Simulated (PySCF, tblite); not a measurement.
# C₄H₁₃FGeSi: geometry, infrared bands and NMR shifts

Wanted: the infrared bands and NMR shifts of C₄H₁₃FGeSi (`CCC[Si@H](F)[GeH2][CH3]`), by calculation.

The runs use tblite 0.8.0 and PySCF 2.14.0, with density-fitted response routines of our own; the level of theory stands in each step. All values are computed, except where a source is named. Atoms count from 0, in the outputs and in this text.

### 1 The starting structure

20 atoms, charge 0, multiplicity 1; geometry from: force field or distance geometry start.

Bonds of the start (Å): C0–C1 1.49, C1–C2 1.53, C2–Si3 1.87, Si3–F4 1.69, Si3–Ge5 2.29, Ge5–C6 1.97, C0–H7 1.11, C0–H8 1.11, C0–H9 1.14, C1–H10 1.11, C1–H11 1.12, C2–H12 1.11, C2–H13 1.10, Si3–H14 1.47, Ge5–H15 1.56, Ge5–H16 1.53, C6–H17 1.09, C6–H18 1.11, C6–H19 1.12.

### 2 Optimising the geometry with GFN2-xTB

The job: settings as JSON, then the geometry in Å.

```
{"job": {"kind": "relax", "xc": "GFN2-xTB", "basis": "xTB"}, "charge": 0, "multiplicity": 1}
C     -2.400600     0.658200     0.102800
C     -2.327900    -0.801400    -0.190400
C     -0.919700    -1.314100     0.093300
Si     0.219000    -0.354700    -1.045100
F      1.146200    -1.467100    -1.925500
Ge     1.625400     1.062300     0.069200
C      3.429200     0.296800     0.220900
H     -1.771900     1.214100    -0.617000
H     -2.060100     0.919100     1.121300
H     -3.470100     1.018300    -0.031700
H     -3.118400    -1.413100     0.296700
H     -2.499000    -0.939600    -1.284600
H     -0.918700    -2.391900    -0.179100
H     -0.644500    -1.209000     1.154800
H     -0.535300     0.428800    -2.028600
H      1.769100     2.358000    -0.785500
H      1.186400     1.445000     1.486300
H      3.811500     0.107500    -0.786400
H      3.376800    -0.649000     0.793800
H      4.097700     1.042600     0.712300
```

Launch:

```console
OMP_NUM_THREADS=1 python probes_run.py task.json out
```

One launch serves the whole session: the jobs run in the order shown.

The log of the run:

```text
step      E/eV     max force
  0    -642.79799    1.947
  1    -642.97516    0.775
  2    -643.03316    0.547
  3    -643.06505    0.574
  4    -643.11662    0.377
  5    -643.13753    0.330
  6    -643.16519    0.416
  7    -643.18520    0.497
  8    -643.20424    0.353
  9    -643.21754    0.222
 10    -643.22804    0.217
 11    -643.23643    0.200
 12    -643.24415    0.183
 13    -643.25153    0.177
 14    -643.25801    0.194
 15    -643.26356    0.195
 16    -643.26922    0.160
 17    -643.27568    0.213
 18    -643.28237    0.178
 19    -643.28772    0.140
 20    -643.29098    0.126
 21    -643.29312    0.112
 22    -643.29498    0.097
 23    -643.29652    0.090
 24    -643.29761    0.071
 25    -643.29838    0.055
 26    -643.29899    0.062
 27    -643.29951    0.056
 28    -643.29992    0.039
 29    -643.30023    0.042
 30    -643.30051    0.045
 31    -643.30079    0.056
 32    -643.30105    0.045
 33    -643.30127    0.028
 34    -643.30145    0.031
 35    -643.30163    0.036
 36    -643.30183    0.036
 37    -643.30207    0.049
 38    -643.30231    0.049
 39    -643.30255    0.037
 40    -643.30276    0.036
 41    -643.30294    0.027
 42    -643.30310    0.032
 43    -643.30327    0.033
 44    -643.30346    0.046
 45    -643.30369    0.044
 46    -643.30396    0.040
 47    -643.30432    0.051
 48    -643.30485    0.068
 49    -643.30563    0.082
 50    -643.30659    0.079
 51    -643.30748    0.073
 52    -643.30820    0.068
 53    -643.30888    0.061
 54    -643.30974    0.078
 55    -643.31079    0.076
 56    -643.31171    0.062
 57    -643.31232    0.050
 58    -643.31274    0.048
 59    -643.31319    0.059
 60    -643.31373    0.051
 61    -643.31426    0.051
 62    -643.31479    0.053
 63    -643.31541    0.073
 64    -643.31609    0.080
 65    -643.31683    0.087
 66    -643.31750    0.061
 67    -643.31816    0.047
 68    -643.31854    0.051
 69    -643.31941    0.061
 70    -643.32014    0.068
 71    -643.32097    0.073
 72    -643.32174    0.074
 73    -643.32260    0.071
 74    -643.32351    0.071
 75    -643.32444    0.081
 76    -643.32520    0.090
 77    -643.32578    0.093
 78    -643.32661    0.062
 79    -643.32731    0.037
 80    -643.32769    0.055
 81    -643.32800    0.042
 82    -643.32823    0.030
 83    -643.32840    0.032
 84    -643.32858    0.041
 85    -643.32875    0.037
 86    -643.32894    0.026
 87    -643.32912    0.023
 88    -643.32927    0.029
 89    -643.32938    0.031
 90    -643.32946    0.020
 91    -643.32952    0.018
 92    -643.32957    0.015
 93    -643.32963    0.021
 94    -643.32971    0.021
 95    -643.32980    0.024
 96    -643.32990    0.028
 97    -643.32998    0.022
 98    -643.33005    0.018
 99    -643.33011    0.020
100    -643.33021    0.025
101    -643.33034    0.034
102    -643.33048    0.030
103    -643.33059    0.025
104    -643.33067    0.022
105    -643.33076    0.024
106    -643.33086    0.027
107    -643.33098    0.025
108    -643.33108    0.021
109    -643.33116    0.018
110    -643.33122    0.018
111    -643.33127    0.015
112    -643.33132    0.015
113    -643.33137    0.014
114    -643.33143    0.018
115    -643.33151    0.024
116    -643.33160    0.022
117    -643.33167    0.020
118    -643.33173    0.017
119    -643.33177    0.014
120    -643.33182    0.016
121    -643.33188    0.015
122    -643.33194    0.018
123    -643.33199    0.021
124    -643.33206    0.020
125    -643.33214    0.022
126    -643.33225    0.021
127    -643.33236    0.025
128    -643.33246    0.026
129    -643.33256    0.026
130    -643.33269    0.029
131    -643.33289    0.035
132    -643.33317    0.036
133    -643.33348    0.037
134    -643.33374    0.032
135    -643.33395    0.029
136    -643.33412    0.032
137    -643.33430    0.035
138    -643.33445    0.027
139    -643.33459    0.021
140    -643.33466    0.021
141    -643.33478    0.021
142    -643.33487    0.024
143    -643.33493    0.018
144    -643.33498    0.012
145    -643.33502    0.013
146    -643.33506    0.015
147    -643.33511    0.020
148    -643.33515    0.019
149    -643.33520    0.014
150    -643.33524    0.012
151    -643.33528    0.015
152    -643.33531    0.016
153    -643.33535    0.016
154    -643.33540    0.021
155    -643.33546    0.029
156    -643.33553    0.031
157    -643.33563    0.030
158    -643.33575    0.027
159    -643.33587    0.029
160    -643.33598    0.037
161    -643.33608    0.040
162    -643.33621    0.037
163    -643.33636    0.027
164    -643.33650    0.026
165    -643.33660    0.025
166    -643.33666    0.020
167    -643.33672    0.020
168    -643.33676    0.012
169    -643.33680    0.011
170    -643.33681    0.013
171    -643.33684    0.012
172    -643.33685    0.008
```

The steps of the relaxation: (not every step is listed)

```tsv
step	energy from step 0 (eV)	largest force (eV/Å)
0	0.0000	1.9469
1	-0.1772	0.7748
2	-0.2352	0.5468
3	-0.2671	0.5743
4	-0.3186	0.3773
5	-0.3395	0.3304
6	-0.3672	0.4159
7	-0.3872	0.4971
8	-0.4062	0.3532
23	-0.4985	0.0901
38	-0.5043	0.0491
53	-0.5109	0.0606
68	-0.5205	0.0509
83	-0.5304	0.0320
98	-0.5321	0.0185
113	-0.5334	0.0143
128	-0.5345	0.0260
143	-0.5369	0.0185
158	-0.5378	0.0266
167	-0.5387	0.0199
168	-0.5388	0.0121
169	-0.5388	0.0115
170	-0.5388	0.0132
171	-0.5389	0.0121
172	-0.5389	0.0082
```

Close pairs (by a distance rule), those that changed most:

```tsv
bond	before (Å)	after (Å)	change (Å)
Si3–F4	1.695	1.623	-0.071
Si3–Ge5	2.286	2.337	+0.051
C0–H9	1.136	1.088	-0.049
Ge5–H15	1.559	1.512	-0.046
C0–C1	1.491	1.522	+0.032
C6–H19	1.116	1.087	-0.028
C2–Si3	1.874	1.900	+0.026
C1–H11	1.116	1.092	-0.024
```

The next job starts from the end point, and lists it.

### 3 Vibrational analysis with GFN2-xTB

The job: settings as JSON, then the geometry in Å.

```
{"job": {"kind": "ir", "xc": "GFN2-xTB", "basis": "xTB"}, "charge": 0, "multiplicity": 1}
C     -2.255723     0.801428     0.274121
C     -2.430753    -0.590661    -0.316814
C     -1.177893    -1.448379    -0.163332
Si     0.351401    -0.755510    -1.053582
F      1.353798    -2.021344    -1.222521
Ge     1.538006     0.877532     0.124859
C      3.495817     0.651503     0.099855
H     -1.486703     1.356926    -0.262912
H     -1.961172     0.737266     1.320227
H     -3.186190     1.361927     0.214771
H     -3.269011    -1.085719     0.181279
H     -2.684183    -0.505534    -1.375697
H     -1.382888    -2.447939    -0.551560
H     -0.960494    -1.567364     0.901513
H      0.057247    -0.417354    -2.445694
H      1.236995     2.264973    -0.396377
H      1.117765     0.994585     1.573389
H      3.861980     0.603413    -0.922982
H      3.779203    -0.273515     0.595979
H      3.997648     1.474446     0.603048
```

The log of the run:

```text
mode    cm-1     km/mol
  1      31.9      1.16
  2      42.7      0.16
  3      68.5      0.03
  4      94.4      2.50
  5     116.9      1.59
  6     136.9      0.84
  7     158.4     10.86
  8     173.6     12.01
  9     236.9      6.00
 10     268.2      2.02
 11     332.7     18.04
 12     365.9      7.20
 13     419.5      4.28
 14     574.9    152.73
 15     585.1     35.55
 16     612.8    222.70
 17     651.1     16.26
 18     655.6    111.44
 19     702.7     46.06
 20     770.6    255.20
 21     780.4    206.92
 22     814.9    128.26
 23     829.2     81.50
 24     848.3     10.56
 25     878.5    170.09
 26     944.0      2.22
 27    1020.4     20.22
 28    1061.9      3.00
 29    1125.0      7.62
 30    1202.7      3.51
 31    1243.7      3.02
 32    1301.4      3.80
 33    1330.2      1.50
 34    1348.3      2.38
 35    1414.0      2.12
 36    1459.9      0.38
 37    1463.3      0.40
 38    1469.0      1.42
 39    1493.5      3.59
 40    1500.4      5.96
 41    1505.0      0.63
 42    1883.1    372.28
 43    1943.2    569.24
 44    2242.8    310.08
 45    2948.9     26.09
 46    2956.2     41.06
 47    2974.4     29.63
 48    2981.3     48.95
 49    3000.1     86.33
 50    3009.8     30.73
 51    3010.0     25.19
 52    3014.6     14.25
 53    3022.9     46.06
 54    3034.6     32.73
```

Which atoms move in the most intense modes:

```tsv
cm⁻¹	km/mol	atoms
575	152.7	H16 42 %, H14 21 %, H15 11 %, H17 10 %
613	222.7	H15 45 %, H14 36 %
771	255.2	H12 25 %, C2 25 %, H13 13 %
780	206.9	F4 52 %, Si3 41 %
878	170.1	H16 48 %, H15 47 %
1883	372.3	H16 54 %, H15 45 %
1943	569.2	H15 54 %, H16 45 %
2243	310.1	H14 97 %
```

### 4 NMR shieldings: PBE0/pcSseg-1

Settings changed since step 3:

```diff
@@ -1,2 +1,2 @@
-{"job": {"kind": "ir", "xc": "GFN2-xTB", "basis": "xTB"}, "charge": 0, "multiplicity": 1}
+{"job": {"kind": "nmr", "xc": "PBE0", "basis": "pcSseg-1"}, "charge": 0, "multiplicity": 1}
 C     -2.255723     0.801428     0.274121
```

With the program's defaults for keys left out, this is: GIAO PBE0/pcSseg-1 NMR shielding, non-relativistic, gas phase.

The log of the run:

```text
coarse grid: 71984 points
cycle   1  E = -2625.5953670849  dE = -3.324e-01  |g| = 1.061e+00  |ddm| = 3.917e+00
cycle   2  E = -2625.4945372591  dE =  1.008e-01  |g| = 1.278e+00  |ddm| = 1.567e+00
cycle   3  E = -2625.7180545061  dE = -2.235e-01  |g| = 1.665e-01  |ddm| = 1.073e+00
cycle   4  E = -2625.7217746377  dE = -3.720e-03  |g| = 6.008e-02  |ddm| = 1.638e-01
cycle   5  E = -2625.7222805730  dE = -5.059e-04  |g| = 7.453e-03  |ddm| = 4.939e-02
cycle   6  E = -2625.7222944238  dE = -1.385e-05  |g| = 2.040e-03  |ddm| = 1.039e-02
cycle   7  E = -2625.7222954059  dE = -9.820e-07  |g| = 5.642e-04  |ddm| = 2.127e-03
final grid: 151240 points
cycle   8  E = -2625.7222508965  dE = -5.579e-08  |g| = 6.344e-04  |ddm| = 2.000e-03
cycle   9  E = -2625.7222508673  dE =  2.916e-08  |g| = 7.632e-04  |ddm| = 1.061e-03
cycle  10  E = -2625.7222509850  dE = -1.176e-07  |g| = 3.043e-05  |ddm| = 5.441e-04
cycle  11  E = -2625.7222509852  dE = -2.037e-10  |g| = 7.111e-06  |ddm| = 3.969e-05
converged SCF energy = -2625.7222509852

GIAO shielding tensors (ppm)
atom      isotropic    diamagn.    paramagn.     s11        s22        s33       span
  0 C      165.882     250.175     -84.293    155.646    161.122    180.878     25.232
  1 C      165.809     247.193     -81.384    159.686    167.258    170.484     10.797
  2 C      162.202     254.917     -92.716    142.634    162.666    181.305     38.670
  3 Si     310.487     878.359    -567.872    238.703    308.330    384.429    145.727
  4 F      398.845     467.823     -68.978    354.747    398.499    443.289     88.542
  5 Ge    1593.420    2762.061   -1168.641   1519.806   1542.472   1717.984    198.178
  6 C      195.508     249.938     -54.430    192.987    195.536    197.999      5.012
  7 H       31.383      33.044      -1.661     26.370     31.331     36.448     10.078
  8 H       30.804      32.124      -1.320     27.526     29.701     35.185      7.659
  9 H       30.442      28.908       1.534     25.663     27.666     37.998     12.335
 10 H       29.975      28.840       1.135     24.457     28.128     37.340     12.883
 11 H       30.207      30.157       0.050     26.071     28.515     36.035      9.964
 12 H       30.135      30.368      -0.233     24.994     28.620     36.792     11.797
 13 H       30.346      33.572      -3.226     27.421     29.526     34.090      6.669
 14 H       25.949      29.673      -3.724     23.179     24.747     29.919      6.740
 15 H       28.220      31.879      -3.659     21.372     23.953     39.334     17.963
 16 H       28.106      32.900      -4.794     20.926     24.549     38.843     17.916
 17 H       31.314      29.233       2.081     25.659     28.626     39.658     13.999
 18 H       31.259      30.202       1.057     25.586     28.849     39.341     13.754
 19 H       31.316      28.146       3.170     25.609     27.893     40.446     14.837
```

It took 78 s on 1 thread of Arm Neoverse N1, shared host; peak memory 0.95 GiB.

The references, computed at this level on geometries of the same kind, shield at (ppm): 1H TMS 31.72, 13C TMS 186.9, 29Si TMS 349.2, 19F CFCl3 170.9, 73Ge GeMe4 1331. Their shielding less the atom's gives the shift. The references are single molecules in the gas phase, so shifts against H2O, NH3, PH3, H3PO4 or CFCl3 are not on the usual liquid scales and can be off by tens of ppm. Atoms listed in one row are averaged.

```tsv
atoms	environment	σ (ppm)	δ (ppm)
C2	sp3 CH2 bonded to Si	162.2	24.7
C1	sp3 CH2	165.8	21.1
C0	methyl carbon	165.9	21.0
C6	methyl carbon bonded to Ge	195.5	-8.6
H14	hydrogen on a silicon bonded to C, F, Ge	25.95	5.77
H16	hydrogen on a germanium bonded to C, Si	28.11	3.61
H15	hydrogen on a germanium bonded to C, Si	28.22	3.50
H10	hydrogen on an sp3 CH2	29.97	1.74
H12	hydrogen on an sp3 CH2 bonded to Si	30.14	1.58
H11	hydrogen on an sp3 CH2	30.21	1.51
H13	hydrogen on an sp3 CH2 bonded to Si	30.35	1.37
H7, H8, H9	hydrogen on a methyl carbon	30.88	0.84
H17, H18, H19	hydrogen on a methyl carbon bonded to Ge	31.30	0.42
Si3	silicon bonded to C, F, Ge, H	310.5	38.7
F4	fluorine bonded to Si	398.8	-227.9
Ge5	germanium bonded to C, Si, 2 H	1593	-262
```

Charges from the same density, by scheme (e):

```tsv
atoms	Mulliken	IAO	Hirshfeld	ESP fit
C0	-0.30	-0.41	-0.12	-0.20
C1	-0.28	-0.24	-0.06	0.18
C2	-0.55	-0.55	-0.16	-0.27
Si3	0.99	0.95	0.36	0.52
F4	-0.43	-0.55	-0.22	-0.32
Ge5	-0.14	0.31	0.24	0.33
C6	-0.53	-0.66	-0.20	-0.56
```

Mayer bond orders: C0–C1 1.05, C1–C2 1.04, C2–Si3 0.90, Si3–F4 0.90, Si3–Ge5 0.86, Ge5–C6 1.01.

### 5 Outcome

```
                                                              quantity                                                     value
                             strongest single infrared mode (GFN2-xTB)                                     1943 cm⁻¹, 569 km/mol
                                          zero-point energy (GFN2-xTB)                                             97.3 kcal/mol
                                13C shifts against TMS (PBE0/pcSseg-1)                                24.7, 21.1, 21.0, -8.6 ppm
1H shifts against TMS (PBE0/pcSseg-1, means over atoms taken as alike)  5.77, 3.61, 3.50, 1.74, 1.58, 1.51, 1.37, 0.84, 0.42 ppm
                               29Si shifts against TMS (PBE0/pcSseg-1)                                                  38.7 ppm
                              19F shifts against CFCl3 (PBE0/pcSseg-1)                                                -227.9 ppm
                             73Ge shifts against GeMe4 (PBE0/pcSseg-1)                                                  -262 ppm
```

Over 172 steps the energy fell by 0.539 eV; of the close pairs, Si3–F4 changed most, 1.695 to 1.623 Å. No mode is imaginary among the 54: a minimum at this level. The strongest single mode, at 1943 cm⁻¹, moves mainly H15 and H16. GFN2-xTB is a fitted tight-binding method: band positions and strengths are rough. Its intensities can rank the bands wrongly. At PBE0/pcSseg-1: Shielding is most anisotropic at Ge5 (span 198 ppm, paramagnetic term -1169 ppm). Spin-orbit coupling is left out, which matters for shieldings and couplings at and beside the heavy atoms.
